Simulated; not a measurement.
# AlClH4O2: two geometries relaxed, part 2 of 2

Aim: relax the geometries before and after the reaction (ligand exchange), and see whether they are two minima and how far apart in energy. Meant to form: Al1–O6, H8–Cl2; to break: Al1–Cl2, H8–O6. The start is a guess near the saddle point, from which both ends are pulled out.

RKS PBE0-D4/6-31G*. Earlier steps stand in the parts before.

### Step 6. A restrained relaxation towards end B

Springs on the bonds that form and break draw the guess towards this end; the thresholds are loose.

input.yaml

```yaml
crystal:
  periodic: [false, false, false]
  atoms:
    - { symbol: Al, position_ang: [0.0, 0.0, 0.0] }
    - { symbol: Cl, position_ang: [0.0, 0.0, 2.58] }
    - { symbol: O, position_ang: [1.5415, 0.0, -0.89] }
    - { symbol: H, position_ang: [1.8414, -0.9519, -1.0449] }
    - { symbol: H, position_ang: [-1.351, 0.0, -0.78] }
    - { symbol: O, position_ang: [0.0932, 1.9717, 0.6559] }
    - { symbol: H, position_ang: [0.4919, 2.0, 1.5834] }
    - { symbol: H, position_ang: [0.0666, 1.4096, 1.8287] }
basis:
  gaussian: { orbitals: "6-31G*" }
hamiltonian:
  xc: pbe0
  dispersion: d4
relax:
  f_tol: 0.15
  max_steps: 25
  restrain:
    - { distance: [0, 5], at: 1.78, k: 30.0 }
    - { distance: [7, 1], at: 1.37, k: 30.0 }
    - { distance: [0, 1], at: 3.43, k: 30.0 }
    - { distance: [7, 5], at: 2.21, k: 30.0 }
output:
  orbitals: {}
```

Started as:

```console
> dft run input.yaml --threads 1 --pin off --max-ram 2048MiB --backend cpu --events-out ev --progress --plain --runs-dir out
```

Standard output:

```text
Warning: RAYON_NUM_THREADS=1 ignored (pool sized by the plan → 1); use --threads N
The last accepted step is kept in <dir> (removed where the run ends without a failure and the disk answers)
Engine: dft, aarch64-unknown-linux-gnu
Functional definition: PBE0
  parameter a = 0.25
  parameter kappa = 0.804
  parameter beta = 0.06672455060314922
  exchange = (1 - a)*pbe_x(kappa = kappa, mu = beta*pi^2/3) + a*exact_x
  correlation = pbe_c(beta = beta)
764 factors; integrals over basis functions are off by at most 5.1e-4 eV
mean field evaluation 1: about -23257.1849 eV, gradient 6.6e1 eV
mean field evaluation 2: about -23221.5461 eV, gradient 1.4e2 eV
mean field evaluation 4: about -23264.9426 eV, gradient 1.0e1 eV
mean field evaluation 8: about -23265.1381 eV, gradient 1.3e-1 eV
mean field evaluation 16: about -23265.1382 eV, gradient 1.2e-5 eV
mean field -23265.13818811 eV, -854.9780587358 hartree, gradient 1.2e-5 eV, S^2 0.000000; 0 other end points of the search recorded, 0 dependent functions left out
the calculation of the forces begins
reference -23265.13822108 eV, -854.9780599477 hartree; 25, 25 occupied and 51, 51 virtual orbitals, 764 factors
relax step   1: F+E_penalty+E_count = -23265.25906642 eV  Δ(F+E_penalty+E_count) = +0.000e0 eV  max|allowed force component| = 5.761e0 eV/Å  E_restraint = 25.37150929 eV  max|allowed force component, restraints' pulls added| = 2.875e1 eV/Å  Δτ_max = 0.0000 Å  (27 SCF iters, accepted)
  distance Al 0 - O 5 = 2.0800 Å
  distance H 7 - Cl 1 = 1.5987 Å
  distance Al 0 - Cl 1 = 2.5800 Å
  distance H 7 - O 5 = 1.3008 Å
these checks for a lower state are left out or cut short: starts, cluster_reference, orbital_swaps, neighbouring_geometries, increment
764 factors; integrals over basis functions are off by at most 5.5e-4 eV
mean field -23266.06817169 eV, -855.0122350023 hartree, gradient 9.0e-5 eV, S^2 0.000000; 0 other end points of the search recorded, 0 dependent functions left out
the calculation of the forces begins
reference -23266.06820541 eV, -855.0122362413 hartree; 25, 25 occupied and 51, 51 virtual orbitals, 764 factors
relax step   2: F+E_penalty+E_count = -23266.18657443 eV  Δ(F+E_penalty+E_count) = -9.275e-1 eV  max|allowed force component| = 4.193e0 eV/Å  E_restraint = 10.15608302 eV  max|allowed force component, restraints' pulls added| = 2.003e1 eV/Å  Δτ_max = 0.1971 Å  (32 SCF iters, accepted)
  distance Al 0 - O 5 = 1.9731 Å
  distance H 7 - Cl 1 = 1.4989 Å
  distance Al 0 - Cl 1 = 2.9347 Å
  distance H 7 - O 5 = 1.5953 Å
these checks for a lower state are left out or cut short: starts, cluster_reference, orbital_swaps, neighbouring_geometries, increment
764 factors; integrals over basis functions are off by at most 6.6e-4 eV
mean field -23266.80748653 eV, -855.0394043215 hartree, gradient 1.9e-5 eV, S^2 0.000000; 0 other end points of the search recorded, 0 dependent functions left out
the calculation of the forces begins
reference -23266.80752075 eV, -855.0394055789 hartree; 25, 25 occupied and 51, 51 virtual orbitals, 764 factors
relax step   3: F+E_penalty+E_count = -23266.92384158 eV  Δ(F+E_penalty+E_count) = -7.373e-1 eV  max|allowed force component| = 4.636e0 eV/Å  E_restraint = 2.83474752 eV  max|allowed force component, restraints' pulls added| = 1.018e1 eV/Å  Δτ_max = 0.1948 Å  (29 SCF iters, accepted)
  distance Al 0 - O 5 = 1.8772 Å
  distance H 7 - Cl 1 = 1.3846 Å
  distance Al 0 - Cl 1 = 3.1564 Å
  distance H 7 - O 5 = 1.8868 Å
these checks for a lower state are left out or cut short: starts, cluster_reference, orbital_swaps, neighbouring_geometries, increment
764 factors; integrals over basis functions are off by at most 6.8e-4 eV
mean field evaluation 32: about -23267.8286 eV, gradient 5.4e-1 eV
mean field -23267.83074624 eV, -855.0770084223 hartree, gradient 2.2e-5 eV, S^2 0.000000; 0 other end points of the search recorded, 0 dependent functions left out
the calculation of the forces begins
reference -23267.83078078 eV, -855.0770096915 hartree; 25, 25 occupied and 51, 51 virtual orbitals, 764 factors
relax step   4: F+E_penalty+E_count = -23267.94382063 eV  Δ(F+E_penalty+E_count) = -1.020e0 eV  max|allowed force component| = 2.024e0 eV/Å  E_restraint = 0.18070251 eV  max|allowed force component, restraints' pulls added| = 2.125e0 eV/Å  Δτ_max = 0.1949 Å  (29 SCF iters, accepted)
  distance Al 0 - O 5 = 1.7783 Å
  distance H 7 - Cl 1 = 1.3158 Å
  distance Al 0 - Cl 1 = 3.3835 Å
  distance H 7 - O 5 = 2.1267 Å
these checks for a lower state are left out or cut short: starts, cluster_reference, orbital_swaps, neighbouring_geometries, increment
764 factors; integrals over basis functions are off by at most 7.3e-4 eV
mean field -23268.18725443 eV, -855.0901098564 hartree, gradient 2.1e-5 eV, S^2 0.000000; 0 other end points of the search recorded, 0 dependent functions left out
the calculation of the forces begins
reference -23268.18728865 eV, -855.0901111143 hartree; 25, 25 occupied and 51, 51 virtual orbitals, 764 factors
relax step   5: F+E_penalty+E_count = -23268.29906372 eV  Δ(F+E_penalty+E_count) = -3.552e-1 eV  max|allowed force component| = 1.344e0 eV/Å  E_restraint = 0.03031132 eV  max|allowed force component, restraints' pulls added| = 1.381e0 eV/Å  Δτ_max = 0.1948 Å  (29 SCF iters, accepted)
  distance Al 0 - O 5 = 1.7575 Å
  distance H 7 - Cl 1 = 1.3330 Å
  distance Al 0 - Cl 1 = 3.4421 Å
  distance H 7 - O 5 = 2.2093 Å
these checks for a lower state are left out or cut short: starts, cluster_reference, orbital_swaps, neighbouring_geometries, increment
764 factors; integrals over basis functions are off by at most 7.3e-4 eV
mean field -23268.37951389 eV, -855.0971752612 hartree, gradient 2.0e-5 eV, S^2 0.000000; 0 other end points of the search recorded, 0 dependent functions left out
the calculation of the forces begins
reference -23268.37954788 eV, -855.0971765104 hartree; 25, 25 occupied and 51, 51 virtual orbitals, 764 factors
relax step   6: F+E_penalty+E_count = -23268.49141414 eV  Δ(F+E_penalty+E_count) = -1.924e-1 eV  max|allowed force component| = 1.307e0 eV/Å  E_restraint = 0.01904958 eV  max|allowed force component, restraints' pulls added| = 1.307e0 eV/Å  Δτ_max = 0.1984 Å  (28 SCF iters, accepted)
  distance Al 0 - O 5 = 1.7606 Å
  distance H 7 - Cl 1 = 1.3418 Å
  distance Al 0 - Cl 1 = 3.4387 Å
  distance H 7 - O 5 = 2.2053 Å
these checks for a lower state are left out or cut short: starts, cluster_reference, orbital_swaps, neighbouring_geometries, increment
764 factors; integrals over basis functions are off by at most 6.9e-4 eV
mean field -23268.52134185 eV, -855.1023873426 hartree, gradient 1.1e-5 eV, S^2 0.000000; 0 other end points of the search recorded, 0 dependent functions left out
the calculation of the forces begins
reference -23268.52137581 eV, -855.1023885908 hartree; 25, 25 occupied and 51, 51 virtual orbitals, 764 factors
relax step   7: F+E_penalty+E_count = -23268.63267723 eV  Δ(F+E_penalty+E_count) = -1.413e-1 eV  max|allowed force component| = 1.055e0 eV/Å  E_restraint = 0.02536657 eV  max|allowed force component, restraints' pulls added| = 1.045e0 eV/Å  Δτ_max = 0.1947 Å  (27 SCF iters, accepted)
  distance Al 0 - O 5 = 1.7554 Å
  distance H 7 - Cl 1 = 1.3387 Å
  distance Al 0 - Cl 1 = 3.4401 Å
  distance H 7 - O 5 = 2.2074 Å
these checks for a lower state are left out or cut short: starts, cluster_reference, orbital_swaps, neighbouring_geometries, increment
764 factors; integrals over basis functions are off by at most 7.9e-4 eV
mean field evaluation 64: about -23268.5877 eV, gradient 9.9e-6 eV
mean field -23268.58774180 eV, -855.1048274961 hartree, gradient 9.9e-6 eV, S^2 0.000000; 0 other end points of the search recorded, 0 dependent functions left out
the calculation of the forces begins
reference -23268.58777570 eV, -855.1048287417 hartree; 25, 25 occupied and 51, 51 virtual orbitals, 764 factors
relax step   8: F+E_penalty+E_count = -23268.69831425 eV  Δ(F+E_penalty+E_count) = -6.564e-2 eV  max|allowed force component| = 1.130e0 eV/Å  E_restraint = 0.02310494 eV  max|allowed force component, restraints' pulls added| = 5.808e-1 eV/Å  Δτ_max = 0.1991 Å  (28 SCF iters, accepted)
  distance Al 0 - O 5 = 1.7552 Å
  distance H 7 - Cl 1 = 1.3402 Å
  distance Al 0 - Cl 1 = 3.4333 Å
  distance H 7 - O 5 = 2.2044 Å
these checks for a lower state are left out or cut short: starts, cluster_reference, orbital_swaps, neighbouring_geometries, increment
764 factors; integrals over basis functions are off by at most 7.8e-4 eV
mean field -23268.61023627 eV, -855.1056541523 hartree, gradient 2.2e-5 eV, S^2 0.000000; 0 other end points of the search recorded, 0 dependent functions left out
the calculation of the forces begins
reference -23268.61027019 eV, -855.1056553990 hartree; 25, 25 occupied and 51, 51 virtual orbitals, 764 factors
relax step   9: F+E_penalty+E_count = -23268.72028382 eV  Δ(F+E_penalty+E_count) = -2.197e-2 eV  max|allowed force component| = 9.801e-1 eV/Å  E_restraint = 0.02952718 eV  max|allowed force component, restraints' pulls added| = 1.074e-1 eV/Å  Δτ_max = 0.1338 Å  (28 SCF iters, accepted)
  distance Al 0 - O 5 = 1.7564 Å
  distance H 7 - Cl 1 = 1.3332 Å
  distance Al 0 - Cl 1 = 3.4289 Å
  distance H 7 - O 5 = 2.2026 Å
764 factors; integrals over basis functions are off by at most 7.8e-4 eV
mean field -23268.61023627 eV, -855.1056541523 hartree, gradient 2.2e-5 eV, S^2 0.000000; 1 other end points of the search recorded, 0 dependent functions left out
the calculation of the forces begins
reference -23268.61027019 eV, -855.1056553990 hartree; 25, 25 occupied and 51, 51 virtual orbitals, 764 factors
Total energy: -23268.72031775 eV, -855.1096995721 hartree
Atom 0 at     0.097359     0.459912    -0.278931 Å, force     0.101607     0.659062     0.427904 eV/Å
Atom 1 at    -0.231405    -0.236213     3.062424 Å, force    -0.090249     0.980124    -0.492959 eV/Å
Atom 2 at     1.631450    -0.047274    -0.830024 Å, force    -0.027668    -0.019381    -0.003497 eV/Å
Atom 3 at     1.766725    -0.902144    -1.249686 Å, force    -0.022125     0.027474     0.001065 eV/Å
Atom 4 at    -1.280385    -0.238701    -0.581150 Å, force    -0.018802    -0.020619     0.001652 eV/Å
Atom 5 at     0.090801     1.974229     0.610812 Å, force    -0.146559    -0.804276    -0.194276 eV/Å
Atom 6 at     0.935033     2.435619     0.666008 Å, force     0.055025     0.007246     0.026580 eV/Å
Atom 7 at    -0.325979     0.983973     2.533646 Å, force     0.148771    -0.829631     0.233531 eV/Å
Dipole moment:     0.178219     0.007301    -0.342309 e Å
```

Wall time 28 s (1 thread of Arm Neoverse V2, shared host); peak memory 0.17 GiB.

Step by step:

```
step  energy from step 1 (eV)  largest force component (eV/Å)
   1                   0.0000                          5.7615
   2                  -0.9275                          4.1926
   3                  -1.6648                          4.6358
   4                  -2.6848                          2.0236
   5                  -3.0400                          1.3444
   6                  -3.2323                          1.3066
   7                  -3.3736                          1.0553
   8                  -3.4392                          1.1302
   9                  -3.4612                          0.9801
```

Step 1 is the start. Energies and forces in the table leave out the springs, which the log lists apart; the run stops on the force with the springs' pull added.

After: Bond lengths: Al1–O3 1.707 Å, O3–H4 0.962 Å, Al1–H5 1.574 Å, Al1–O6 1.756 Å, O6–H7 0.964 Å, Cl2–H8 1.333 Å. Angles: Al1–O3–H4 122.1°, O3–Al1–H5 126.4°, O3–Al1–O6 115.0°, H5–Al1–O6 118.5°, Al1–O6–H7 116.0°.

Pairs that crossed the distance rule for bonds on the way: came closer Cl2–H8; moved apart Al1–Cl2, H7–H8.

### Step 7. End point B

It starts where the restrained run ended.

input.yaml

```yaml
crystal:
  periodic: [false, false, false]
  atoms:
    - { symbol: Al, position_ang: [0.097359, 0.459912, -0.278931] }
    - { symbol: Cl, position_ang: [-0.231405, -0.236213, 3.062424] }
    - { symbol: O, position_ang: [1.63145, -0.047274, -0.830024] }
    - { symbol: H, position_ang: [1.766725, -0.902144, -1.249686] }
    - { symbol: H, position_ang: [-1.280385, -0.238701, -0.58115] }
    - { symbol: O, position_ang: [0.090801, 1.974229, 0.610812] }
    - { symbol: H, position_ang: [0.935033, 2.435619, 0.666008] }
    - { symbol: H, position_ang: [-0.325979, 0.983973, 2.533646] }
basis:
  gaussian: { orbitals: "6-31G*" }
hamiltonian:
  xc: pbe0
  dispersion: d4
relax:
  f_tol: 0.03
  max_steps: 50
```

Started as:

```console
> dft run input.yaml --threads 1 --pin off --max-ram 2048MiB --backend cpu --events-out ev --progress --plain --runs-dir out
```

Standard output (excerpt; [...] marks lines left out):

```text
Warning: RAYON_NUM_THREADS=1 ignored (pool sized by the plan → 1); use --threads N
[...]
[... 1 set-up line as earlier in the session ...]
[...]
765 factors; integrals over basis functions are off by at most 4.3e-4 eV
[...]
mean field -23268.61023654 eV, -855.1056541624 hartree, gradient 9.3e-6 eV, S^2 0.000000; 0 other end points of the search recorded, 0 dependent functions left out
[...]
reference -23268.61027055 eV, -855.1056554121 hartree; 25, 25 occupied and 51, 51 virtual orbitals, 765 factors
relax step   1: F+E_penalty+E_count = -23268.72028411 eV  Δ(F+E_penalty+E_count) = +0.000e0 eV  max|allowed force component| = 9.801e-1 eV/Å  Δτ_max = 0.0000 Å  (25 SCF iters, accepted)
[...]
relax step   4: F+E_penalty+E_count = -23268.84365657 eV  Δ(F+E_penalty+E_count) = -1.175e-2 eV  max|allowed force component| = 3.170e-1 eV/Å  Δτ_max = 0.1021 Å  (28 SCF iters, accepted)
[...]
relax step   7: F+E_penalty+E_count = -23268.90873578 eV  Δ(F+E_penalty+E_count) = -2.886e-2 eV  max|allowed force component| = 7.530e-1 eV/Å  Δτ_max = 0.1991 Å  (28 SCF iters, accepted)
[...]
relax step  10: F+E_penalty+E_count = -23269.77211255 eV  Δ(F+E_penalty+E_count) = -5.776e-1 eV  max|allowed force component| = 2.207e0 eV/Å  Δτ_max = 0.1997 Å  (28 SCF iters, accepted)
[...]
relax step  11: F+E_penalty+E_count = -23269.97145125 eV  Δ(F+E_penalty+E_count) = -1.993e-1 eV  max|allowed force component| = 6.367e-1 eV/Å  Δτ_max = 0.2000 Å  (27 SCF iters, accepted)
[...]
relax step  12: F+E_penalty+E_count = -23270.08118236 eV  Δ(F+E_penalty+E_count) = -1.097e-1 eV  max|allowed force component| = 4.931e-1 eV/Å  Δτ_max = 0.1953 Å  (26 SCF iters, accepted)
[...]
765 factors; integrals over basis functions are off by at most 5.1e-4 eV
[...]
mean field -23269.96789022 eV, -855.1555470149 hartree, gradient 1.1e-5 eV, S^2 0.000000; 0 other end points of the search recorded, 0 dependent functions left out
[...]
```

### Step 8. More of the same log: end point B relaxed

Output, continued (excerpt; [...] marks lines left out):

```text
reference -23269.96792362 eV, -855.1555482424 hartree; 25, 25 occupied and 51, 51 virtual orbitals, 765 factors
relax step  13: F+E_penalty+E_count = -23270.09195088 eV  Δ(F+E_penalty+E_count) = -1.077e-2 eV  max|allowed force component| = 7.298e-1 eV/Å  Δτ_max = 0.1247 Å  (28 SCF iters, accepted)
[...]
relax step  19: F+E_penalty+E_count = -23270.14059295 eV  Δ(F+E_penalty+E_count) = -6.641e-4 eV  max|allowed force component| = 1.985e-2 eV/Å  Δτ_max = 0.0112 Å  (23 SCF iters, accepted)
[...]
relax step  20: F+E_penalty+E_count = -23270.14118528 eV  Δ(F+E_penalty+E_count) = -5.923e-4 eV  max|allowed force component| = 2.319e-2 eV/Å  Δτ_max = 0.0298 Å  (29 SCF iters, accepted)
765 factors; integrals over basis functions are off by at most 4.8e-4 eV
[...]
mean field -23270.01741624 eV, -855.1573670625 hartree, gradient 9.3e-6 eV, S^2 0.000000; 1 other end points of the search recorded, 0 dependent functions left out
[...]
reference -23270.01744944 eV, -855.1573682827 hartree; 25, 25 occupied and 51, 51 virtual orbitals, 765 factors
Total energy: -23270.14121848 eV, -855.1619167108 hartree
Atom 0 at    -0.136640    -0.011377     0.332043 Å, force     0.008340     0.008616    -0.002909 eV/Å
Atom 1 at    -0.208967    -0.831087     2.316776 Å, force    -0.001263    -0.000384     0.006771 eV/Å
Atom 2 at     1.435561     0.146386    -0.389582 Å, force    -0.008390    -0.023194    -0.010154 eV/Å
Atom 3 at     1.807002    -0.507105    -0.987433 Å, force     0.003554     0.014667     0.004220 eV/Å
Atom 4 at    -1.439370    -0.214854    -0.541064 Å, force     0.003674     0.001146    -0.001576 eV/Å
Atom 5 at     0.088019     1.883205     0.865123 Å, force     0.001914     0.004175    -0.001540 eV/Å
Atom 6 at     0.988544     2.012985     0.504743 Å, force    -0.009544    -0.006198     0.003168 eV/Å
Atom 7 at     0.149449     1.951249     1.832493 Å, force     0.001715     0.001171     0.002020 eV/Å
Dipole moment:     0.377554     0.581301    -0.164787 e Å
```

Wall time 60 s (1 thread of Arm Neoverse V2, shared host); peak memory 0.16 GiB.

The steps of the relaxation:

```
step  energy from step 1 (eV)  largest force component (eV/Å)
   1                   0.0000                          0.9801
   2                  -0.0960                          0.2335
   3                  -0.1116                          0.2922
   4                  -0.1234                          0.3170
   5                  -0.1346                          0.2952
   6                  -0.1596                          0.4305
   7                  -0.1885                          0.7530
   8                  -0.3327                          1.4876
   9                  -0.4742                          3.0442
  10                  -1.0518                          2.2070
  11                  -1.2512                          0.6367
  12                  -1.3609                          0.4931
  13                  -1.3717                          0.7298
 14x                  -1.3137                          1.5944
  15                  -1.4112                          0.4328
  16                  -1.4177                          0.0795
  17                  -1.4196                          0.0850
 18x                  -1.4193                          0.1967
  19                  -1.4203                          0.0198
  20                  -1.4209                          0.0232
```

Step 1 is the start. 2 steps were tried and not accepted (14, 18; marked x where the table lists them).

After: Bond lengths: Al1–Cl2 2.149 Å, Al1–O3 1.737 Å, O3–H4 0.960 Å, Al1–H5 1.581 Å, Al1–O6 1.981 Å, O6–H7 0.979 Å, O6–H8 0.972 Å. Angles: Cl2–Al1–O3 116.7°, Cl2–Al1–H5 115.7°, Cl2–Al1–O6 96.9°, O3–Al1–H5 121.9°, O3–Al1–O6 85.5°, H5–Al1–O6 111.4°, Al1–O3–H4 123.1°, Al1–O6–H7 97.6°, Al1–O6–H8 110.0°, H7–O6–H8 107.4°.

Pairs that crossed the distance rule for bonds on the way: came closer Al1–Cl2, O6–H8; moved apart Cl2–H8.

### Step 9. Outcome

This closing draws on all 2 parts.

| quantity | value |
| --- | --- |
| end A | 21 moves, 0.826 eV lower |
| end B | 17 moves, 1.421 eV lower |
| largest difference between the ends | 0.01 Å |
| end B relative to end A | -0.000 eV |

What this shows: The two relaxations end at one structure, within 0.01 Å: no second minimum was found from this start, which doesn't rule one out.
